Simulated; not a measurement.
**C3H5F (allyl fluoride) at BLYP/def2-SVP**

Aim: the electronic atomisation energy of C3H5F (allyl fluoride) at BLYP/def2-SVP, from 4 runs. 

The calculation is run with an electronic-structure code.

52 further runs of the same task are left out: 52 set aside as unsound or not needed.

## (1) Starting point

The species is C3H5F (9 atoms), meant as a singlet with charge 0. As SMILES, `C=CCF`. The shape is that of a PBE0-D4/def2-TZVP optimisation. This is one conformer, not always the lowest.

Bond lengths: C1–C2 1.324 Å, C2–C3 1.486 Å, C3–F4 1.387 Å, C1–H5 1.084 Å, C1–H6 1.086 Å, C2–H7 1.087 Å, C3–H8 1.096 Å, C3–H9 1.094 Å. Some angles: C1–C2–C3 123.6°, C2–C3–F4 110.3°, C1–C2–H7 120.6°, C3–C2–H7 115.9°, C2–C1–H5 121.7°, C2–C1–H6 121.3°, C2–C3–H8 111.1°, C2–C3–H9 111.2°, F4–C3–H8 106.9°, F4–C3–H9 108.2°.

## (2) A single-point energy at BLYP/def2-SVP

File input.yaml:

```yaml
basis:
  gaussian:
    orbitals: def2-SVP
crystal:
  periodic: [false, false, false]
  atoms:
    - symbol: C
      position_ang: [-0.578000, 1.122500, -0.608000]
    - symbol: C
      position_ang: [0.352500, 0.215400, -0.353400]
    - symbol: C
      position_ang: [0.200500, -0.852800, 0.668500]
    - symbol: F
      position_ang: [0.430500, -2.098200, 0.102300]
    - symbol: H
      position_ang: [-0.422500, 1.909200, -1.336700]
    - symbol: H
      position_ang: [-1.531700, 1.114000, -0.089100]
    - symbol: H
      position_ang: [1.299800, 0.230700, -0.886500]
    - symbol: H
      position_ang: [0.929800, -0.730800, 1.477200]
    - symbol: H
      position_ang: [-0.806800, -0.852300, 1.094700]
accuracy: high
output: {orbitals: {seedname: orbitals}}
hamiltonian:
  xc: {name: BLYP}
```

Run with:

```
$ dft run input.yaml --threads 1 --pin off --max-ram 3480MiB --events-out events.jsonl --progress --plain --runs-dir runs
```

Log:

```text
Warning: RAYON_NUM_THREADS=1 ignored (pool sized by the plan → 1); use --threads N
Functional definition: BLYP
  name "BLYP"
  parameter beta = 0.0042
  parameter a = 0.04918
  parameter b = 0.132
  parameter c = 0.2533
  parameter d = 0.349
  exchange = b88_x(beta = beta)
  correlation = lyp_c(a = a, b = b, c = c, d = d)
1938 factors; integrals over basis functions are off by at most 3.5e-9 eV
mean field evaluation 1: about -5894.6651 eV, gradient 5.2e1 eV
mean field evaluation 2: about -5889.3325 eV, gradient 6.8e1 eV
mean field evaluation 4: about -5901.9224 eV, gradient 4.1e0 eV
mean field evaluation 8: about -5901.9407 eV, gradient 2.4e-1 eV
mean field evaluation 16: about -5901.9408 eV, gradient 1.3e-5 eV
mean field -5901.94080992 eV, -216.8923242853 hartree, gradient 1.1e-8 eV, S^2 0.000000; 0 other end points of the search recorded, 0 dependent functions left out
reference -5901.94086253 eV, -216.8923262187 hartree; 16, 16 occupied and 65, 65 virtual orbitals, 1938 factors
Total energy: -5901.94086253 eV, -216.8923262187 hartree
```

It took 4.2 s on 1 thread of Arm Neoverse V2, shared host; peak memory 0.2 GiB.

## (3) The C atom, same level

File molecule.yaml:

```yaml
crystal:
  periodic: [false, false, false]
  atoms:
    - {symbol: C, position_ang: [0.000000, 0.000000, 0.000000]}
basis:
  gaussian:
    orbitals: def2-SVP
magnetization:
  spin_polarized: true
  initial_magnetization: 2
hamiltonian:
  xc: {name: BLYP}
accuracy: high
```

Run the same way, it converges to -37.80070 Eh (log not shown).

## (4) The F atom

File molecule.yaml:

```yaml
crystal:
  periodic: [false, false, false]
  atoms:
    - symbol: F
      position_ang: [0.000000, 0.000000, 0.000000]
basis:
  gaussian:
    orbitals: def2-SVP
magnetization:
  spin_polarized: true
  initial_magnetization: 1
accuracy: high
hamiltonian:
  xc: {name: BLYP}
```

Run the same way, it converges to -99.62841 Eh (log not shown).

## (5) The H atom at the same level

File job.yaml:

```yaml
crystal:
  periodic: [false, false, false]
  atoms:
    - symbol: H
      position_ang: [0.000000, 0.000000, 0.000000]
basis:
  gaussian:
    orbitals: def2-SVP
magnetization:
  spin_polarized: true
  initial_magnetization: 1
hamiltonian:
  xc: {name: BLYP}
accuracy: high
```

Run the same way, it converges to -0.49640 Eh (log not shown).

## (6) Results

Level: BLYP/def2-SVP.

```
                     quantity          value
       molecule: total energy  -216.89233 Eh
        molecule: HOMO energy       -6.53 eV
        molecule: LUMO energy       -0.88 eV
      molecule: HOMO–LUMO gap        5.65 eV
         C atom: total energy   -37.80070 Eh
                 C atom: ⟨S²⟩          2.002
         F atom: total energy   -99.62841 Eh
                 F atom: ⟨S²⟩          0.751
         H atom: total energy    -0.49640 Eh
                 H atom: ⟨S²⟩          0.750
electronic atomisation energy      37.546 eV
```

In words: Taking the molecule apart into free atoms costs 37.55 eV (866 kcal/mol), before zero-point energy and without spin-orbit coupling.
